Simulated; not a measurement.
This script for the interaction energy of a dimer with the counterpoise correction of BH4PS, SMILES PBS with the program through its Python package holds a mistake.

Script `dimer_bh4ps.py`:
```python
"""Binding of a BH4PS dimer at a trial geometry."""

import dft as az

FIRST = [
    ("P", (-0.8043, 0.006, -1.1629)),
    ("B", (0.3031, 0.2577, 0.3506)),
    ("S", (2.0533, -0.3425, 0.2553)),
    ("H", (-1.8684, -0.4918, -0.3933)),
    ("H", (-1.3343, 1.4123, -1.1322)),
    ("H", (-0.1019, 0.7766, 1.3391)),
    ("H", (1.7528, -1.6185, 0.7432)),
]
SECOND = [
    ("P", (-4.5515, -0.8514, 0.1185)),
    ("B", (-3.5096, 0.3317, 1.1648)),
    ("S", (-4.168, 0.8346, 2.822)),
    ("H", (-4.3975, -0.0772, -1.0431)),
    ("H", (-3.385, -1.7369, -0.2202)),
    ("H", (-2.4677, 0.7512, 0.779)),
    ("H", (-4.8551, 1.9482, 2.3277)),
]

def energy(atoms, ghosts=()):
    molecule = az.Crystal.molecule()
    for symbol, xyz in atoms:
        molecule = molecule.atom(symbol, xyz)
    calc = (
        molecule.calculation()
        .basis("def2-SVPD")  # a bare number is in eV
        .functional("r2scan", dispersion="d3bj")
    )
    deck = calc.input()
    if ghosts:
        deck = deck.set(az.key.basis.gaussian.ghost_atoms, [{"symbol": s, "position_ang": list(xyz)} for s, xyz in ghosts])
    return az.Session.from_dict(deck).plan().execute().report["free_energy_ev"]

# monomers in their own basis and in the basis of the dimer
both = energy(FIRST + SECOND)
alone = energy(FIRST) + energy(SECOND)
ghosted = energy(FIRST, SECOND) + energy(SECOND, FIRST)
print(f"dimer {both:.6f} eV")
print(f"interaction, uncorrected   {(both - alone):8.3f} eV")
print(f"interaction, counterpoise  {(both - ghosted):8.3f} eV")
print(f"basis-set superposition    {(alone - ghosted):8.3f} eV")
```

Output of `python dimer_bh4ps.py`:
```text
Traceback (most recent call last):
  File "dimer_bh4ps.py", line 39, in <module>
    both = energy(FIRST + SECOND)
  File "dimer_bh4ps.py", line 30, in energy
    .basis("def2-SVPD")  # a bare number is in eV
     ~~~~~^^^^^^^^^^^^^
  ...
dft.errors.InputError: .basis: cutoff (an energy: a number in eV, or e.g. 30 * az.Ry) is a number, got 'def2-SVPD'
```
(Library frames cut from the traceback.)

What is wrong, and how is it mended?

The fault: the basis name must go under gaussian=. The correction:

```diff
--- before
+++ after
@@ -29,3 +29,3 @@
         molecule.calculation()
-        .basis("def2-SVPD")  # a bare number is in eV
+        .basis(gaussian="def2-SVPD")  # atom-centred Gaussian functions
         .functional("r2scan", dispersion="d3bj")
```

With that change:

```console
$ python dimer_bh4ps.py
DeckWarning: the engine holds no damping parameters fitted to this dispersion correction and functional, so the run takes those fitted to r2scan beside the three-body term, which d3bj leaves out (hamiltonian.dispersion, under Limitations)
dimer -41712.542427 eV
interaction, uncorrected      0.200 eV
interaction, counterpoise     0.245 eV
basis-set superposition       0.045 eV
```
(Warnings from the package without file and line.)

Reading the output:
- Total energies depend on the basis set; only differences at equal settings carry meaning.
- The dimer is a generated trial pose of unrelaxed monomers, not a minimum, so the figure is no binding energy, and the basis set is small.
- A dispersion term here runs with damping parameters fitted for another variant or functional.
- Hardware and time: 25 s on 1 thread of Intel(R) Xeon(R) 6975P-C (Granite Rapids), on a shared host, peak memory 0.42 GiB.

(Lines on the test bed's own set-up are left out of the output.)
